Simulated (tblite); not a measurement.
# C2H3AlFN (SMILES [CH3][Al]([F])[C]#N): GFN2-xTB

Aim: energy and forces of C2H3AlFN. The job is set up through an ASE script.

Program for the calculation: tblite 0.8.0.

33 further runs of the same task are left out: 33 set aside as unsound or not needed.

## Step 1: The system as given

C2H3AlFN: 8 atoms, total charge 0, spin state singlet. As SMILES, `[CH3][Al]([F])[C]#N`. Geometry: relaxed at PBE0-D4/def2-TZVP.

Bond lengths: C1–Al2 1.922 Å, Al2–F3 1.642 Å, Al2–C4 1.932 Å, C4–N5 1.154 Å, C1–H6 1.094 Å, C1–H7 1.094 Å, C1–H8 1.092 Å. Angles: C1–Al2–F3 122.9°, C1–Al2–C4 123.0°, F3–Al2–C4 114.1°, Al2–C4–N5 177.1°, Al2–C1–H6 110.8°, Al2–C1–H7 110.8°, Al2–C1–H8 111.7°, H6–C1–H7 106.8°, H6–C1–H8 108.2°, H7–C1–H8 108.2°.

## Step 2: Energy and gradient at GFN2-xTB

Contents of start.xyz:

```xyz
8

C     -0.796200    -0.780200     0.685800
Al     0.733700     0.022200    -0.157100
F      2.249400    -0.595500    -0.030200
C      0.623900     1.626000    -1.228300
N      0.500000     2.584900    -1.857400
H     -0.942000    -1.805200     0.332600
H     -0.659200    -0.835500     1.769600
H     -1.709600    -0.216500     0.485000
```

Contents of script.py:

```python
"""GFN2-xTB energy and gradient with ASE"""
import json
import numpy as np
from ase.io import read
from tblite.ase import TBLite
from ase.units import kJ, mol as mol_
from ase.units import Debye

mol = read("start.xyz")
start = mol.get_positions()

mol.calc = TBLite(method="GFN2-xTB", charge=0, accuracy=0.1)
print(f"Potential energy: {mol.get_potential_energy() / (kJ / mol_):.6f} kJ/mol")
print(f"Dipole: {np.linalg.norm(mol.get_dipole_moment()) / Debye:.4f} D")
print("Charges:", np.round(mol.get_charges(), 4))
print("Forces (eV/angstrom):")
for a, F in zip(mol, mol.get_forces()):
    print(f"{a.symbol:<2} {F[0]:11.6f} {F[1]:11.6f} {F[2]:11.6f}")
json.dump(dict(energy=mol.get_potential_energy(), forces=mol.get_forces().tolist(), dipole=mol.get_dipole_moment().tolist(), charges=mol.get_charges().tolist(),
               symbols=mol.get_chemical_symbols(), start=start.tolist(), final=mol.positions.tolist()), open("results.json", "w"))
```

Started as:

```console
python script.py
```

The log of the run:

```text
------------------------------------------------------------
  cycle        total energy    energy error   density error
------------------------------------------------------------
      1     -14.29006506250  -1.4478722E+01   5.2083561E-01
      2     -14.43183097081  -1.4176591E-01   4.9824775E-01
      3     -14.53197587428  -1.0014490E-01   3.1940332E-01
      4     -14.52772661685   4.2492574E-03   9.7261495E-02
      5     -14.55014080724  -2.2414190E-02   2.6989221E-02
      6     -14.55170627539  -1.5654682E-03   1.0087664E-02
      7     -14.55174821746  -4.1942069E-05   4.4579631E-03
      8     -14.55176474470  -1.6527234E-05   2.9862889E-03
      9     -14.55177900141  -1.4256711E-05   1.1326960E-03
     10     -14.55178093219  -1.9307863E-06   4.5499188E-04
     11     -14.55178122117  -2.8897729E-07   1.2605623E-04
     12     -14.55178125759  -3.6419971E-08   2.2695320E-05
     13     -14.55178125985  -2.2621087E-09   8.2209572E-06
     14     -14.55178126004  -1.8480151E-10   1.7398030E-06
------------------------------------------------------------

 total:                                   0.013 sec
Potential energy: -38205.696441 kJ/mol
Dipole: 4.1380 D
Charges: [-0.2138  0.394  -0.2447  0.0044 -0.1781  0.0819  0.082   0.0743]
Forces (eV/angstrom):
C    -0.516934   -0.246327    0.265818
Al    0.562109   -0.119297   -0.027419
F     0.175429   -0.017116   -0.022368
C    -0.029739    0.780595   -0.525707
N     0.036485   -0.241079    0.157043
H    -0.093083   -0.038741    0.064833
H    -0.097527   -0.057221    0.039986
H    -0.036741   -0.060813    0.047815
```

Wall time 1.4 s (1 thread of Intel Xeon at 2.50GHz (Skylake/Cascade Lake), shared host); peak memory 0.088 GiB.

## Step 3: What came out

Level: GFN2-xTB.

| quantity | value |
| --- | --- |
| total energy | -14.55178 Eh |
| dipole moment | 4.14 D |
| largest force on an atom | 0.942 eV/Å |

In words: The largest force is 0.94 eV/Å: the shape isn't a stationary point for this species at this level.
